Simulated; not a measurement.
# SnGe7: levels at named points

Aim: the gap, band edges and levels at named points of SnGe7.

Program: an electronic-structure code. Level of theory: DFT PBEsol, scalar-relativistic, plane waves, PAW. These are calculated values, not measurements.

That is the level of the relaxation; later steps name their own.

## 1. The structure to begin with

Symmetry: Amm2, No. 38, orthorhombic system. The conventional cell has a = 4.072 Å, b = 8.144 Å, c = 11.518 Å, α = 90.00°, β = 90.00°, γ = 90.00°. Sn (site symmetry mm2) is surrounded by 4 Ge at 2.49 Å. Around Ge (site symmetry m) lie 4 Ge at 2.49 Å. Ge (site symmetry mm2) is surrounded by 4 Ge at 2.49 Å. Around Ge (site symmetry mm2) lie 2 Sn at 2.49 Å and 2 Ge at 2.49 Å. Ge (site symmetry m) is surrounded by 1 Sn at 2.49 Å and 3 Ge at 2.49 Å.

Coordinates:

```
CELL_PARAMETERS angstrom
0.00000 5.75893 -5.75893
5.75893 5.75893 0.00000
5.75893 0.00000 -5.75893
ATOMIC_POSITIONS crystal
Sn 0.50000 0.00000 0.50000
Sn 0.50000 0.50000 0.50000
Ge 0.00000 0.00000 0.50000
Ge 0.00000 0.50000 0.50000
Ge 0.50000 0.00000 0.00000
Ge 0.50000 0.50000 0.00000
Ge 0.00000 0.00000 0.00000
Ge 0.00000 0.50000 0.00000
Ge 0.37500 0.37500 0.37500
Ge 0.37500 0.87500 0.37500
Ge 0.87500 0.37500 0.37500
Ge 0.87500 0.87500 0.37500
Ge 0.37500 0.37500 0.87500
Ge 0.37500 0.87500 0.87500
Ge 0.87500 0.37500 0.87500
Ge 0.87500 0.87500 0.87500
```

(A quick probe on a coarse mesh, which set the mesh and smearing, is not shown.)

## 3. A loose first relaxation

input.yaml reads:

```yaml
crystal:
  lattice:
    - [0.0, 5.7589282, -5.7589282]
    - [5.7589282, 5.7589282, 0.0]
    - [5.7589282, 0.0, -5.7589282]
  atoms:
    - { symbol: Sn, position: [0.5, 0.0, 0.5] }
    - { symbol: Sn, position: [0.5, 0.5, 0.5] }
    - { symbol: Ge, position: [0.0, 0.0, 0.5] }
    - { symbol: Ge, position: [0.0, 0.5, 0.5] }
    - { symbol: Ge, position: [0.5, 0.0, 0.0] }
    - { symbol: Ge, position: [0.5, 0.5, 0.0] }
    - { symbol: Ge, position: [0.0, 0.0, 0.0] }
    - { symbol: Ge, position: [0.0, 0.5, 0.0] }
    - { symbol: Ge, position: [0.375, 0.375, 0.375] }
    - { symbol: Ge, position: [0.375, 0.875, 0.375] }
    - { symbol: Ge, position: [0.875, 0.375, 0.375] }
    - { symbol: Ge, position: [0.875, 0.875, 0.375] }
    - { symbol: Ge, position: [0.375, 0.375, 0.875] }
    - { symbol: Ge, position: [0.375, 0.875, 0.875] }
    - { symbol: Ge, position: [0.875, 0.375, 0.875] }
    - { symbol: Ge, position: [0.875, 0.875, 0.875] }
basis:
  ecutwfc: 420
kpoints:
  mp_grid: { grid: [4, 4, 4] }
hamiltonian:
  xc: pbesol
scf:
  occupations: { method: gaussian, width: 0.1 }
output:
  forces: true
  stress: true
  eigenvalues: true
relax:
  adjacent_minimum: "off"
  f_tol: 0.05
  max_steps: 80
  cell: { stress_tol: 0.5 }
```

Run with:

```sh
$ dft run input.yaml --threads 4 --pin off --max-ram 10240MiB --backend cpu --events-out ev --progress --plain --runs-dir out
```

The session goes on with these runs: relaxing cell and atoms; relaxation repeated from the new cell; the run at PBEsol.

Before running it: what results should come out? Wanted: relaxed cell; volume; formation energy; gap, PBEsol.

As calculated:

```
                                                               quantity                                                                       value
                                                           relaxed cell  a = 4.090 Å, b = 8.196 Å, c = 11.601 Å, α = 90.00°, β = 90.00°, γ = 90.00°
                                                   space group (0.01 Å)                                                               Amm2 (No. 38)
                                                                 volume                                                               24.30 Å³/atom
formation energy (elements from runs with the same settings, not shown)                                                               +0.03 eV/atom
                                                            gap, PBEsol                                                                     0.00 eV
```

What this shows: Relaxation raised the volume by 1.8 %. At PBEsol the bands touch or overlap.

Cost: 5 timed runs behind this (inputs of 16 atoms) needed 41 s to 11 min of wall time each (median 4.6 min), on 4 threads of Arm Neoverse N1. Among them: PBEsol single point, 41 s; PBEsol cell relaxation (3 runs), 4.6 to 11 min each. This isn't a like-for-like benchmark. The hosts were shared, so the times are rough. The program was a development build.
